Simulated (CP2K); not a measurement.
**Two attempts at CuNH3Cl (SMILES [NH3]->[Cu][Cl])**

Aim: energy and gradient of CuNH3Cl at GFN1-xTB.

The calculation is run with CP2K 2026.2.

5 further runs of the same task are left out: 2 that didn't finish, 3 set aside as unsound or not needed.

**1. The system as given**

CuNH3Cl: 6 atoms, total charge 0, spin state singlet. As SMILES, `[NH3]->[Cu][Cl]`. Geometry: a GFN2-xTB relaxation, a rough one for these elements and not checked as a minimum.

Bond lengths: Cu1–N2 1.911 Å, Cu1–Cl6 2.046 Å, N2–H3 1.016 Å, N2–H4 1.016 Å, N2–H5 1.016 Å. Angles: N2–Cu1–Cl6 179.3°, Cu1–N2–H3 109.6°, Cu1–N2–H4 109.1°, Cu1–N2–H5 109.5°, H3–N2–H4 109.5°, H3–N2–H5 109.6°, H4–N2–H5 109.6°.

**2. First attempt**

qs.inp reads:

```
&FORCE_EVAL
 METHOD Quickstep
 &DFT
  &QS
   METHOD XTB
   EPS_DEFAULT 1.0E-10
   &XTB
    GFN_TYPE TBLITE
    &TBLITE
     METHOD GFN1
    &END
    CHECK_ATOMIC_CHARGES F
   &END
  &END
  &POISSON
   PERIODIC NONE
   POISSON_SOLVER ANALYTIC
  &END
  &SCF
   SCF_GUESS ATOMIC
   EPS_SCF 1.0E-06
   MAX_SCF 74
   ADDED_MOS 2
   &DIAGONALIZATION
    ALGORITHM STANDARD
   &END
   &MIXING
    METHOD DIRECT_P_MIXING
    ALPHA 0.4
   &END
   &SMEAR ON
    METHOD FERMI_DIRAC
    ELECTRONIC_TEMPERATURE [K] 300
   &END
  &END
  &PRINT
   &MOMENTS
    PERIODIC F
    REFERENCE COM
    MAX_MOMENT 1
   &END
   &MO ON
    ENERGIES T
    OCCUPATION_NUMBERS T
    NDIGITS 6
    &EACH
     QS_SCF 0
    &END
    ADD_LAST NUMERIC
   &END
   &HIRSHFELD OFF
   &END
  &END
 &END
 # atoms, cell and kinds
 &SUBSYS
  # box in angstrom
  &CELL
   ABC 9.8 8.8 12.3
   PERIODIC NONE
  &END
  &COORD
   Cu     4.496800     4.802065     6.047820
   N      4.511590     4.793285     7.959080
   H      5.821870     4.722305     8.283380
   H      5.471870     4.722305     8.283380
   H      3.978130     3.997935     8.298470
   Cl     4.503040     4.798125     4.001530
  &END
 &END
 # extra output
 &PRINT
  &FORCES ON
  &END
 &END
&END

&GLOBAL
 PROJECT qs
 RUN_TYPE ENERGY_FORCE
 PRINT_LEVEL MEDIUM
&END
```

Started as:

```
$ OMP_NUM_THREADS=1 cp2k.psmp -i qs.inp > qs.out 2>&1
```

Log:

```text
CP2K| version string:                                       CP2K version 2026.2
[...]
 GLOBAL| Method name                                                        CP2K
[...]
 GLOBAL| Run type                                                   ENERGY_FORCE
[...]
                             - Atoms:                                          6
[...]
                             - Spherical basis functions:                     28
[...]
 *** WARNING in particle_methods.F:720 :: The distance between the atoms 3 ***
 *** and 4 is only 0.350 angstrom and thus smaller than the threshold of   ***
 *** 0.500 angstrom                                                        ***
[...]
 Number of electrons:                                                         26
[...]
  *** SCF run converged in    10 steps ***
[...]
  Fermi energy:                                                -0.32114064177464
[...]
 TB_DIPOLE| Moment [Debye]          2.42111757      -1.01919551       7.53188326
 TB_DIPOLE| Derivative [a.u.]       0.00000000       0.00000000       0.00000000
[...]
 ENERGY| Total FORCE_EVAL ( QS ) energy [hartree]            -12.895160942252192
 FORCES| Atomic forces [hartree/bohr]
 FORCES|   Atom     x               y               z               |f|
 FORCES|      1  2.42646595E-03  8.61039011E-04  5.00934634E-04   2.62298698E-03
 FORCES|      2 -6.83193322E-02  1.31118384E-02 -2.01883966E-02   7.24363363E-02
 FORCES|      3  2.38986785E+00 -1.18969790E-02 -4.04940306E-03   2.38990089E+00
 FORCES|      4 -2.34299928E+00 -2.78702980E-03  2.75191074E-02   2.34316254E+00
 FORCES|      5  1.90560885E-02  3.39720786E-04  7.60130009E-03   2.05190078E-02
 FORCES|      6 -3.17904475E-05  3.71410619E-04 -1.13835425E-02   1.13896442E-02
 FORCES| Sum    -2.98995854E-16  3.85433872E-17 -1.21430643E-17
 FORCES| Total atomic force                                       3.01714381E-16
[...]
```

Wall time 0.26 s (1 thread of Arm Neoverse V1, shared host).

**3. What went wrong**

The run finished; that doesn't make the result usable.

What is wrong: two atoms lie on top of or far too near each other. As the program read them, the closest atoms are 0.35 Å apart, against 1.02 Å in the sound input.

**4. Try two**

mol.inp reads:

```
&GLOBAL
    PROJECT mol
    RUN_TYPE ENERGY_FORCE
    PRINT_LEVEL MEDIUM
&END GLOBAL

&FORCE_EVAL
    METHOD Quickstep
    &DFT
        CHARGE 0
        MULTIPLICITY 1
        &QS
            METHOD XTB
            EPS_DEFAULT 1.0E-10
            &XTB
                GFN_TYPE TBLITE
                &TBLITE
                    METHOD GFN1
                &END TBLITE
                CHECK_ATOMIC_CHARGES F
            &END XTB
        &END QS
        ! isolated system
        &POISSON
            PERIODIC NONE
            POISSON_SOLVER ANALYTIC
        &END POISSON
        &SCF
            SCF_GUESS ATOMIC
            EPS_SCF 1.0E-06
            MAX_SCF 150
            ADDED_MOS 2
            &DIAGONALIZATION
                ALGORITHM STANDARD
            &END DIAGONALIZATION
            &MIXING
                METHOD DIRECT_P_MIXING
                ALPHA 0.4
            &END MIXING
            &SMEAR ON
                METHOD FERMI_DIRAC
                ELECTRONIC_TEMPERATURE [K] 300
            &END SMEAR
        &END SCF
        ! extra output
        &PRINT
            &MOMENTS
                PERIODIC F
                REFERENCE COM
                MAX_MOMENT 1
            &END MOMENTS
            &MO ON
                ENERGIES T
                OCCUPATION_NUMBERS T
                NDIGITS 6
                &EACH
                    QS_SCF 0
                &END EACH
                ADD_LAST NUMERIC
            &END MO
            &HIRSHFELD OFF
            &END HIRSHFELD
        &END PRINT
    &END DFT
    &SUBSYS
        ! box in angstrom
        &CELL
            ABC [angstrom] 9.5 9.7 12.3
            PERIODIC NONE
        &END CELL
        &COORD
            Cu     4.521800     4.826445     6.043335
            N      4.536590     4.817665     7.954595
            H      4.123680     5.677685     8.302955
            H      5.496870     4.746685     8.278895
            H      4.003130     4.022315     8.293985
            Cl     4.528040     4.822505     3.997045
        &END COORD
    &END SUBSYS
    ! extra output
    &PRINT
        &FORCES ON
        &END FORCES
    &END PRINT
&END FORCE_EVAL
```

Started as:

```
$ OMP_NUM_THREADS=1 cp2k.psmp -i mol.inp > mol.out 2>&1
```

Log:

```text
CP2K| version string:                                       CP2K version 2026.2
[...]
 GLOBAL| Method name                                                        CP2K
[...]
 GLOBAL| Run type                                                   ENERGY_FORCE
[...]
                             - Atoms:                                          6
[...]
                             - Spherical basis functions:                     28
[...]
 Number of electrons:                                                         26
[...]
  *** SCF run converged in     7 steps ***
[...]
  Fermi energy:                                                -0.22290367548235
[...]
 TB_DIPOLE| Moment [Debye]          0.01572294      -0.00696826       7.17773212
 TB_DIPOLE| Derivative [a.u.]       0.00000000       0.00000000       0.00000000
[...]
 ENERGY| Total FORCE_EVAL ( QS ) energy [hartree]            -13.639166302437665
 FORCES| Atomic forces [hartree/bohr]
 FORCES|   Atom     x               y               z               |f|
 FORCES|      1 -6.95108836E-05  2.42202170E-05 -1.29882690E-02   1.29884775E-02
 FORCES|      2  2.12196347E-04 -2.30186021E-04  1.80206430E-02   1.80233623E-02
 FORCES|      3  4.10719738E-03 -8.56674536E-03  1.55842602E-03   9.62740298E-03
 FORCES|      4 -9.75366176E-03  6.23850712E-04  1.76475104E-03   9.93163903E-03
 FORCES|      5  5.55478588E-03  8.11682867E-03  1.57565367E-03   9.96098581E-03
 FORCES|      6 -5.10069618E-05  3.20317814E-05 -9.93120482E-03   9.93138747E-03
 FORCES| Sum    -1.30158471E-16 -5.87908628E-17  1.38777878E-17
 FORCES| Total atomic force                                       1.43492808E-16
[...]
```

Run time: 0.24 s. Hardware: 1 thread of Arm Neoverse V1, shared host.

**5. What came out**

Level: GFN1-xTB.

| quantity | value |
| --- | --- |
| total energy | -13.63917 Eh |
| dipole moment (from atomic charges alone) | 7.18 D |
| HOMO energy | -10.10 eV |
| LUMO energy | -5.17 eV |
| HOMO–LUMO gap | 4.93 eV |
| largest force on an atom | 0.927 eV/Å |

**Reading.** The first attempt's energy was +20.245 eV off this one. The dipole comes from point charges on the atoms alone, without atomic dipoles, so it is partial. The largest force is 0.93 eV/Å: the shape isn't a stationary point for this species at this level.
